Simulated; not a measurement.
# O4Ru: harmonic frequencies at the relaxed geometry

At which frequencies does O4Ru vibrate? Wanted for O4Ru: harmonic frequencies at the relaxed geometry.

All numbers are computed with the Python package of the program. Level of theory: r2SCAN/def2-SVP.

**1. The system**

Bond lengths: O1–Ru2 1.923 Å, Ru2–O3 1.809 Å, Ru2–O4 1.748 Å, Ru2–O5 2.049 Å. Angles: O1–Ru2–O3 107.0°, O1–Ru2–O4 101.9°, O1–Ru2–O5 91.6°, O3–Ru2–O4 111.1°, O3–Ru2–O5 106.1°, O4–Ru2–O5 134.2°.

Input file o4ru.xyz:

```xyz
5

O     0.61770   -1.08750    1.19640
Ru   -0.12910    0.02620   -0.18240
O    -0.85830    1.46370    0.63800
O    -1.36570   -1.01240   -0.85240
O     1.73550    0.60990   -0.79960
```

**2. Script**

File o4ru.py:

```python
"""Harmonic frequencies of O4Ru at its relaxed geometry."""

import itertools

import dft as az
from ase.data import atomic_numbers, covalent_radii
import numpy as np


def main() -> None:
    molecule = az.Crystal.molecule_from_extxyz("o4ru.xyz")

    model = (
        molecule.calculation()
        .basis(gaussian="def2-SVP")
        .functional("r2scan")
    )
    symbols = [site.symbol for site in molecule.cartesian_sites]
    start = np.array([site.position_ang for site in molecule.cartesian_sites], dtype=float)
    data = model.relax(force_tolerance=0.003, max_steps=100).run(threads=1, backend="cpu").report
    end = np.array(data["positions_ang"])

    # pairs closer than 1.2 times the sum of covalent radii, before or after
    radius = [covalent_radii[atomic_numbers[s]] for s in symbols]
    span = lambda where, i, j: np.linalg.norm(where[i] - where[j])
    bonded = [(i, j) for i, j in itertools.combinations(range(len(symbols)), 2) if min(span(start, i, j), span(end, i, j)) < 1.2 * (radius[i] + radius[j])]
    print("pair        before    after (A)")
    for i, j in bonded:
        print(f"{symbols[i]}{i}-{symbols[j]}{j}".ljust(10), f"{span(start, i, j):8.4f} {span(end, i, j):8.4f}")

    # frequencies need a stationary point, so they are taken at the relaxed geometry
    minimum = az.Crystal.molecule()
    for symbol, place in zip(symbols, end):
        minimum = minimum.atom(symbol, place.tolist())
    vibrating = (
        minimum.calculation()
        .basis(gaussian="def2-SVP")
        .functional("r2scan")
        .phonons(temperatures=(298.15, 498.15, 100))
    )
    vib = vibrating.run(threads=1, backend="cpu").report["vibrations"]
    sums = vib["harmonic_sums"]
    modes = [m["omega_inv_cm"] for m in sums["modes_at_gamma"] if m["rigid_motion"] == "no"]
    for number, w in enumerate(modes, start=1):
        print(f"mode {number:2d} {w:9.1f} 1/cm {w / 8065.544 * 1000:8.2f} meV")
    print("imaginary modes:", sum(w < 0 for w in modes), " zero-point energy:", round(sums["zero_point_energy_ev"], 4), "eV")
    print("T (K)   F_vib (eV)   S_vib (meV/K)   C_vib (meV/K)")
    for row in zip(sums["temperatures_k"], sums["vibrational_free_energy_ev"], vib["entropy_ev_per_k"], vib["heat_capacity_ev_per_k"]):
        print(f"{row[0]:6.1f} {row[1]:11.4f} {1000 * row[2]:13.4f} {1000 * row[3]:15.4f}")


if __name__ == "__main__":
    main()
```

**3. The run**

Launch:

```
$ python o4ru.py
```

Log:

```text
pair        before    after (A)
O0-Ru1       1.9233   1.6812
Ru1-O2       1.8086   1.6813
Ru1-O3       1.7484   1.6813
Ru1-O4       2.0490   1.6812
mode  1     336.9 1/cm    41.77 meV
mode  2     337.0 1/cm    41.79 meV
mode  3     361.2 1/cm    44.78 meV
mode  4     361.2 1/cm    44.79 meV
mode  5     361.3 1/cm    44.80 meV
mode  6     964.7 1/cm   119.60 meV
mode  7     992.0 1/cm   123.00 meV
mode  8     992.1 1/cm   123.00 meV
mode  9     992.1 1/cm   123.01 meV
imaginary modes: 0  zero-point energy: 0.3533 eV
T (K)   F_vib (eV)   S_vib (meV/K)   C_vib (meV/K)
 298.1      0.3263        0.2689          0.4091
 398.1      0.2927        0.4018          0.5089
 498.1      0.2463        0.5238          0.5784
```

Run time: 63 s. Hardware: 1 thread of Intel Xeon 6975P-C (Granite Rapids), shared host; peak memory 0.26 GiB.

**4. Run by run**

From the records of these 2 runs:

| run | kind of run | energy from run 2 (eV) | SCF cycles in all | CPU time (s) |
| --- | --- | --- | --- | --- |
| 1 | relaxation | 0.0001 | 77 | 16 |
| 2 | phonons | 0.0000 | 222 | 46 |

**5. The relaxation of run 1, step by step**

The steps of the relaxation:

| step | E - E(step 1) (eV) | largest force component (eV/Å) |
| --- | --- | --- |
| 1 | 0.0000 | 6.2506 |
| 2 | -2.9595 | 4.5612 |
| 3 | -3.5879 | 4.6935 |
| 4 | -3.9427 | 0.1969 |
| 5 | -3.9464 | 0.0017 |

Step 1 is the start.

Before: Bond lengths: O1–Ru2 1.923 Å, Ru2–O3 1.809 Å, Ru2–O4 1.748 Å, Ru2–O5 2.049 Å. Angles: O1–Ru2–O3 107.0°, O1–Ru2–O4 101.9°, O1–Ru2–O5 91.6°, O3–Ru2–O4 111.1°, O3–Ru2–O5 106.1°, O4–Ru2–O5 134.2°.

After: Bond lengths: O1–Ru2 1.681 Å, Ru2–O3 1.681 Å, Ru2–O4 1.681 Å, Ru2–O5 1.681 Å. Angles: O1–Ru2–O3 109.5°, O1–Ru2–O4 109.5°, O1–Ru2–O5 109.5°, O3–Ru2–O4 109.5°, O3–Ru2–O5 109.5°, O4–Ru2–O5 109.5°.

**6. Harmonic frequencies**

Frequencies (cm⁻¹; negative: imaginary): 337, 337, 361, 361, 361, 965, 992, 992, 992.

**7. Results**

| quantity | value |
| --- | --- |
| runs compared | 2 |
| moves of the relaxation of run 1 | 4 |
| energy gained in run 1 | 3.946 eV |
| last largest force component of run 1 | 0.0017 eV/Å |
| highest frequency | 992 cm⁻¹ |
| imaginary modes | 0 |
| zero-point energy | 0.353 eV |

Run 1: The relaxation took 4 moves; the largest shift is 0.446 Å, of atom 5 (O). All frequencies are real, so the geometry is a minimum. The values are harmonic; measured fundamentals also hold anharmonic shifts, mostly downward for stretches. The frequencies are harmonic and unscaled, in a modest basis. def2 sets replace the cores of elements past krypton by effective core potentials.
